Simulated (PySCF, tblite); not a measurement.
# C5H9BF2S: geometry, infrared bands and NMR shifts

Wanted: the infrared bands and NMR shifts of C5H9BF2S (`CC[C@@]1(S)C[C@H]1B(F)F`), by calculation.

Programs: tblite 0.8.0 and PySCF 2.14.0, with density-fitted response routines of our own. Each step states its level of theory. These are calculated values for one molecule in the gas phase, unless marked as measured. Atoms are numbered from 0 throughout.

### 1 The starting structure

18 atoms, charge 0, multiplicity 1; geometry from: force field or distance geometry start.

Bonds of the start (Å): C0–C1 1.52, C1–C2 1.56, C2–S3 1.82, C2–C4 1.51, C4–C5 1.52, C5–B6 1.61, B6–F7 1.45, B6–F8 1.45, C5–C2 1.52, C0–H9 1.11, C0–H10 1.12, C0–H11 1.10, C1–H12 1.10, C1–H13 1.11, S3–H14 1.40, C4–H15 1.11, C4–H16 1.12, C5–H17 1.12.

### 2 Optimising the geometry with GFN2-xTB

Job settings and geometry (Å):

```
{"job": {"kind": "relax", "xc": "GFN2-xTB", "basis": "xTB"}, "charge": 0, "multiplicity": 1}
C     -1.479600     1.570500     0.094800
C     -0.927800     0.359500    -0.638600
C     -0.214600    -0.610700     0.355600
S     -1.234900    -1.369500     1.654300
C      0.765100    -1.573100    -0.280900
C      1.265900    -0.487100     0.662500
B      2.157600     0.632400    -0.066700
F      1.881100     2.034100     0.153900
F      3.385400     0.242300    -0.726700
H     -1.936900     2.270900    -0.639600
H     -2.284700     1.265100     0.807700
H     -0.690700     2.101300     0.651700
H     -1.762800    -0.184700    -1.113300
H     -0.231800     0.698800    -1.433800
H     -2.052000    -2.040700     0.734400
H      0.779700    -2.592700     0.158300
H      0.959000    -1.403600    -1.368700
H      1.613200    -0.906500     1.636600
```

Launch:

```sh
OMP_NUM_THREADS=1 python probes_run.py task.json out
```

One launch serves the whole session: the jobs run in the order shown.

What it wrote:

```text
step      E/eV     max force
  0    -796.73129    3.701
  1    -797.25042    2.553
  2    -797.47976    3.467
  3    -797.60527    0.699
  4    -797.63649    0.373
  5    -797.66165    0.302
  6    -797.66889    0.265
  7    -797.68351    0.240
  8    -797.68871    0.193
  9    -797.69314    0.169
 10    -797.69570    0.146
 11    -797.69810    0.115
 12    -797.69980    0.102
 13    -797.70149    0.090
 14    -797.70352    0.121
 15    -797.70616    0.145
 16    -797.70896    0.122
 17    -797.71115    0.123
 18    -797.71254    0.084
 19    -797.71358    0.091
 20    -797.71457    0.087
 21    -797.71549    0.096
 22    -797.71617    0.070
 23    -797.71664    0.053
 24    -797.71701    0.048
 25    -797.71734    0.055
 26    -797.71762    0.052
 27    -797.71786    0.036
 28    -797.71808    0.045
 29    -797.71834    0.041
 30    -797.71865    0.054
 31    -797.71901    0.048
 32    -797.71944    0.049
 33    -797.71997    0.059
 34    -797.72060    0.068
 35    -797.72124    0.068
 36    -797.72182    0.052
 37    -797.72240    0.053
 38    -797.72308    0.082
 39    -797.72401    0.100
 40    -797.72520    0.093
 41    -797.72667    0.105
 42    -797.72859    0.142
 43    -797.73126    0.162
 44    -797.73481    0.181
 45    -797.73646    0.254
 46    -797.72398    0.933
 47    -797.74286    0.124
 48    -797.74554    0.120
 49    -797.74883    0.672
 50    -797.75486    0.110
 51    -797.75852    0.131
 52    -797.75821    0.776
 53    -797.76732    0.119
 54    -797.77111    0.130
 55    -797.77527    0.756
 56    -797.78472    0.168
 57    -797.79121    0.170
 58    -797.80347    0.687
 59    -797.81443    0.153
 60    -797.82049    0.183
 61    -797.82644    0.349
 62    -797.83093    0.186
 63    -797.83822    0.161
 64    -797.84327    0.200
 65    -797.84707    0.157
 66    -797.84991    0.184
 67    -797.85247    0.126
 68    -797.85476    0.092
 69    -797.85670    0.166
 70    -797.85854    0.247
 71    -797.86169    0.166
 72    -797.86545    0.173
 73    -797.86801    0.118
 74    -797.87001    0.105
 75    -797.87143    0.080
 76    -797.87235    0.071
 77    -797.87306    0.073
 78    -797.87369    0.074
 79    -797.87443    0.069
 80    -797.87507    0.062
 81    -797.87566    0.052
 82    -797.87618    0.076
 83    -797.87687    0.092
 84    -797.87774    0.086
 85    -797.87848    0.081
 86    -797.87883    0.041
 87    -797.87909    0.050
 88    -797.87934    0.044
 89    -797.87986    0.032
 90    -797.88029    0.047
 91    -797.88077    0.050
 92    -797.88113    0.044
 93    -797.88151    0.047
 94    -797.88187    0.051
 95    -797.88224    0.059
 96    -797.88257    0.056
 97    -797.88289    0.042
 98    -797.88319    0.040
 99    -797.88350    0.034
100    -797.88382    0.034
101    -797.88413    0.034
102    -797.88439    0.028
103    -797.88455    0.025
104    -797.88463    0.044
105    -797.88473    0.021
106    -797.88481    0.016
107    -797.88487    0.015
108    -797.88494    0.019
109    -797.88498    0.015
110    -797.88500    0.012
111    -797.88502    0.011
112    -797.88504    0.010
113    -797.88506    0.009
```

Step by step: (not every step is listed)

| step | energy from step 0 (eV) | largest force (eV/Å) |
| --- | --- | --- |
| 0 | 0.0000 | 3.7005 |
| 1 | -0.5191 | 2.5534 |
| 2 | -0.7485 | 3.4667 |
| 3 | -0.8740 | 0.6989 |
| 4 | -0.9052 | 0.3733 |
| 5 | -0.9304 | 0.3018 |
| 6 | -0.9376 | 0.2655 |
| 7 | -0.9522 | 0.2403 |
| 8 | -0.9574 | 0.1934 |
| 18 | -0.9813 | 0.0839 |
| 28 | -0.9868 | 0.0450 |
| 38 | -0.9918 | 0.0817 |
| 48 | -1.0143 | 0.1197 |
| 58 | -1.0722 | 0.6868 |
| 68 | -1.1235 | 0.0917 |
| 78 | -1.1424 | 0.0740 |
| 88 | -1.1481 | 0.0443 |
| 98 | -1.1519 | 0.0401 |
| 108 | -1.1537 | 0.0186 |
| 109 | -1.1537 | 0.0151 |
| 110 | -1.1537 | 0.0122 |
| 111 | -1.1537 | 0.0109 |
| 112 | -1.1538 | 0.0105 |
| 113 | -1.1538 | 0.0094 |

Close pairs (by a distance rule), those that changed most:

| bond | before (Å) | after (Å) | change (Å) |
| --- | --- | --- | --- |
| B6–F7 | 1.446 | 1.319 | -0.126 |
| B6–F8 | 1.448 | 1.322 | -0.125 |
| S3–H14 | 1.402 | 1.333 | -0.068 |
| C5–B6 | 1.606 | 1.549 | -0.057 |
| C1–C2 | 1.562 | 1.510 | -0.052 |
| C4–H16 | 1.118 | 1.080 | -0.038 |
| C5–H17 | 1.116 | 1.085 | -0.031 |
| C4–H15 | 1.110 | 1.080 | -0.031 |

The next job starts from the end point, and lists it.

### 3 Harmonic vibrations with GFN2-xTB

Job settings and geometry (Å):

```
{"job": {"kind": "ir", "xc": "GFN2-xTB", "basis": "xTB"}, "charge": 0, "multiplicity": 1}
C     -1.324304     1.546384    -0.013274
C     -0.946071     0.243067    -0.708438
C     -0.240715    -0.707710     0.228653
S     -1.294563    -1.325658     1.572441
C      0.834272    -1.616922    -0.242768
C      1.197475    -0.449727     0.661898
B      2.019656     0.754556     0.138075
F      2.763495     1.501487     0.931360
F      2.073425     1.109803    -1.134378
H     -1.848515     2.204366    -0.701054
H     -1.968947     1.348305     0.840160
H     -0.429524     2.055383     0.341398
H     -1.847755    -0.243758    -1.091658
H     -0.292610     0.454849    -1.556118
H     -2.134662    -1.990896     0.778879
H      0.902869    -2.607592     0.180573
H      1.132983    -1.552431    -1.278823
H      1.394731    -0.717190     1.694792
```

What it wrote:

```text
mode    cm-1     km/mol
  1      49.4      0.08
  2      70.9      0.89
  3      93.5      2.63
  4     131.6      6.01
  5     153.3     37.21
  6     195.8      0.56
  7     204.8      1.36
  8     247.3      1.44
  9     288.7      2.53
 10     342.8      3.73
 11     361.9      9.10
 12     468.8     16.04
 13     506.4      7.01
 14     526.1     48.11
 15     630.8     33.01
 16     731.7      6.83
 17     806.2      2.30
 18     830.9     11.62
 19     852.4      3.63
 20     939.7     15.86
 21     946.2      9.37
 22     993.3     15.37
 23    1019.1      9.28
 24    1064.3     11.26
 25    1070.8     17.73
 26    1097.5      2.03
 27    1103.0      8.75
 28    1164.0     23.27
 29    1220.0    158.10
 30    1247.6     20.95
 31    1270.5    335.66
 32    1297.9    159.47
 33    1329.0    121.11
 34    1387.6    115.18
 35    1414.2      8.59
 36    1452.2     34.72
 37    1477.7      1.48
 38    1493.7      5.28
 39    1498.9      3.45
 40    2416.0    122.50
 41    2956.7     30.95
 42    2995.3     12.70
 43    3024.5     33.84
 44    3039.5     25.00
 45    3044.0      9.52
 46    3047.7     28.14
 47    3082.2     11.57
 48    3099.4     16.99
```

Which atoms move in the most intense modes:

| cm⁻¹ | km/mol | atoms |
| --- | --- | --- |
| 153 | 37.2 | H14 52 %, S3 14 % |
| 526 | 48.1 | B6 51 %, S3 14 % |
| 1220 | 158.1 | B6 33 %, H17 25 %, F7 14 % |
| 1270 | 335.7 | B6 68 %, F8 18 % |
| 1298 | 159.5 | H12 22 %, B6 19 %, C2 16 %, H17 14 % |
| 1329 | 121.1 | C1 22 %, H12 18 %, H13 17 %, H17 10 % |
| 1388 | 115.2 | C2 23 %, C5 21 %, H15 20 %, H16 16 % |
| 2416 | 122.5 | H14 97 % |

### 4 Nuclear shieldings: PBE0/pcSseg-1

The job, as its differences from that of step 3:

```diff
@@ -1,2 +1,2 @@
-{"job": {"kind": "ir", "xc": "GFN2-xTB", "basis": "xTB"}, "charge": 0, "multiplicity": 1}
+{"job": {"kind": "nmr", "xc": "PBE0", "basis": "pcSseg-1"}, "charge": 0, "multiplicity": 1}
 C     -1.324304     1.546384    -0.013274
```

Method: GIAO PBE0/pcSseg-1 NMR shielding, non-relativistic, gas phase.

What it wrote:

```text
coarse grid: 15896 points
cycle   1  E = -817.9793315841  dE =  1.165e+00  |g| = 6.706e-01  |ddm| = 3.824e+00
cycle   2  E = -817.9412143257  dE =  3.812e-02  |g| = 8.810e-01  |ddm| = 9.193e-01
cycle   3  E = -818.0630246464  dE = -1.218e-01  |g| = 6.451e-02  |ddm| = 4.817e-01
cycle   4  E = -818.0637422531  dE = -7.176e-04  |g| = 3.119e-02  |ddm| = 7.887e-02
cycle   5  E = -818.0639501016  dE = -2.078e-04  |g| = 5.314e-03  |ddm| = 3.130e-02
cycle   6  E = -818.0639559466  dE = -5.845e-06  |g| = 2.426e-03  |ddm| = 9.341e-03
final grid: 150552 points
cycle   7  E = -818.1300724657  dE = -8.814e-05  |g| = 1.163e-02  |ddm| = 4.339e-02
cycle   8  E = -818.1300437470  dE =  2.872e-05  |g| = 1.571e-02  |ddm| = 2.842e-02
cycle   9  E = -818.1301052634  dE = -6.152e-05  |g| = 1.678e-03  |ddm| = 1.808e-02
cycle  10  E = -818.1301058795  dE = -6.162e-07  |g| = 3.333e-04  |ddm| = 1.954e-03
cycle  11  E = -818.1301059030  dE = -2.349e-08  |g| = 6.550e-05  |ddm| = 3.382e-04
cycle  12  E = -818.1301059039  dE = -8.790e-10  |g| = 2.100e-05  |ddm| = 9.359e-05
converged SCF energy = -818.1301059039

GIAO shielding tensors (ppm)
atom      isotropic    diamagn.    paramagn.     s11        s22        s33       span
  0 C      171.175     248.333     -77.159    157.833    169.938    185.753     27.920
  1 C      150.786     246.294     -95.508    136.101    143.818    172.438     36.337
  2 C      146.687     252.188    -105.501    123.799    130.331    185.931     62.133
  3 S      508.929    1056.466    -547.537    279.913    445.629    801.244    521.331
  4 C      156.925     254.230     -97.305    120.762    165.425    184.588     63.825
  5 C      177.705     256.965     -79.261    137.237    177.740    218.136     80.899
  6 B       72.061     193.367    -121.306     40.119     80.784     95.281     55.163
  7 F      234.638     466.036    -231.398     51.412    294.030    358.471    307.059
  8 F      255.152     470.607    -215.455     83.540    301.274    380.642    297.102
  9 H       30.608      29.041       1.567     25.940     27.018     38.867     12.927
 10 H       29.585      30.140      -0.555     24.401     29.979     34.375      9.974
 11 H       31.182      31.531      -0.349     25.807     31.508     36.229     10.422
 12 H       30.066      31.625      -1.560     25.379     28.797     36.021     10.642
 13 H       30.186      32.381      -2.195     25.549     29.066     35.944     10.395
 14 H       29.373      30.621      -1.248     22.286     26.730     39.102     16.816
 15 H       30.349      32.104      -1.755     24.291     27.440     39.317     15.026
 16 H       30.454      32.641      -2.187     24.898     28.286     38.177     13.280
 17 H       31.263      32.518      -1.256     23.683     29.975     40.130     16.446
```

Wall time 69 s (1 thread of Arm Neoverse N1, shared host); peak memory 0.93 GiB.

The references, computed at this level on geometries of the same kind, shield at (ppm): ¹H TMS 31.72, ¹³C TMS 186.9, ¹⁹F CFCl3 170.9, ¹¹B BF3·OEt2 100.1, ³³S CS2 504. Their shielding less the atom's gives the shift. The references are single molecules in the gas phase, so shifts against H2O, NH3, PH3, H3PO4 or CFCl3 are not on the usual liquid scales and can be off by tens of ppm. Atoms listed in one row are averaged.

| atoms | environment | σ (ppm) | δ (ppm) | δ scaled to CDCl3 |
| --- | --- | --- | --- | --- |
| C2 | three-membered-ring carbon | 146.7 | 40.2 | 32.9 |
| C1 | sp3 CH2 | 150.8 | 36.1 | 33.4 |
| C4 | three-membered-ring carbon | 156.9 | 30.0 | 27.4 |
| C0 | methyl carbon | 171.2 | 15.8 | 13.5 |
| C5 | three-membered-ring carbon | 177.7 | 9.2 | 7.1 |
| H14 | hydrogen on a thiol sulfur | 29.37 | 2.34 | – |
| H12 | hydrogen on an sp3 CH2 | 30.07 | 1.65 | 1.66 |
| H13 | hydrogen on an sp3 CH2 | 30.19 | 1.53 | 1.55 |
| H15 | hydrogen on a three-membered-ring carbon | 30.35 | 1.37 | 1.39 |
| H16 | hydrogen on a three-membered-ring carbon | 30.45 | 1.26 | 1.30 |
| H9, H10, H11 | hydrogen on a methyl carbon | 30.46 | 1.26 | 1.29 |
| H17 | hydrogen on a three-membered-ring carbon | 31.26 | 0.45 | 0.53 |
| S3 | thiol sulfur | 509 | -5 | – |
| B6 | boron bonded to C, 2 F | 72.1 | 28.0 | – |
| F7, F8 | fluorine bonded to B | 244.9 | -73.9 | – |

The scaled column applies a straight-line fit of computed shieldings to shifts measured in CDCl3, with any fitted terms for Cl, Br or S neighbours, and one for carbons that bear F (root-mean-square error 0.16 ppm for H, 1.9 ppm for C).

The run also stored atomic charges by several schemes (e):

| atoms | Mulliken | IAO | Hirshfeld | ESP fit |
| --- | --- | --- | --- | --- |
| C0 | -0.26 | -0.42 | -0.12 | -0.19 |
| C1 | -0.13 | -0.26 | -0.07 | -0.01 |
| C2 | -0.55 | -0.04 | 0.01 | 0.08 |
| S3 | -0.02 | -0.06 | -0.02 | -0.28 |
| C4 | -0.05 | -0.27 | -0.09 | -0.45 |
| C5 | -0.39 | -0.34 | -0.13 | -0.20 |
| B6 | 0.80 | 0.72 | 0.31 | 0.70 |
| F7, F8 | -0.29 | -0.32 | -0.14 | -0.30 |

Mayer bond orders: C0–C1 1.05, C1–C2 1.00, C2–S3 1.09, C2–C4 0.93, C4–C5 0.91, C5–B6 0.97, B6–F7 1.12, B6–F8 1.08, C5–C2 0.87.

Ring of atoms C2, C4, C5: NICS(0) -44.9, NICS(1) -8.2, NICS(1)zz -22.5 ppm (means of both faces).

In rings of three or four atoms NICS is ruled by the nearby σ bonds, so it says little on aromaticity.

### 5 Outcome

| quantity | value |
| --- | --- |
| strongest single infrared mode (GFN2-xTB) | 1270 cm⁻¹, 336 km/mol |
| zero-point energy (GFN2-xTB) | 83.9 kcal/mol |
| ¹³C shifts against TMS (PBE0/pcSseg-1) | 40.2, 36.1, 30.0, 15.8, 9.2 ppm |
| ¹H shifts against TMS (PBE0/pcSseg-1, means over atoms taken as alike) | 2.34, 1.65, 1.53, 1.37, 1.26, 1.26, 0.45 ppm |
| ³³S shifts against CS2 (PBE0/pcSseg-1) | -5 ppm |
| ¹¹B shifts against BF3·OEt2 (PBE0/pcSseg-1) | 28.0 ppm |
| ¹⁹F shifts against CFCl3 (PBE0/pcSseg-1, means over atoms taken as alike) | -73.9 ppm |

The optimisation took 113 steps and gained 1.154 eV; among the close pairs (by a distance rule), B6–F7 changed most, from 1.446 to 1.319 Å. No mode is imaginary among the 48: a minimum at this level. The strongest single mode, at 1270 cm⁻¹, moves mainly B6. GFN2-xTB is a fitted tight-binding method: band positions and strengths are rough. Its intensities can rank the bands wrongly. At PBE0/pcSseg-1: The largest span, 521 ppm, is at S3, where the paramagnetic term is -548 ppm.
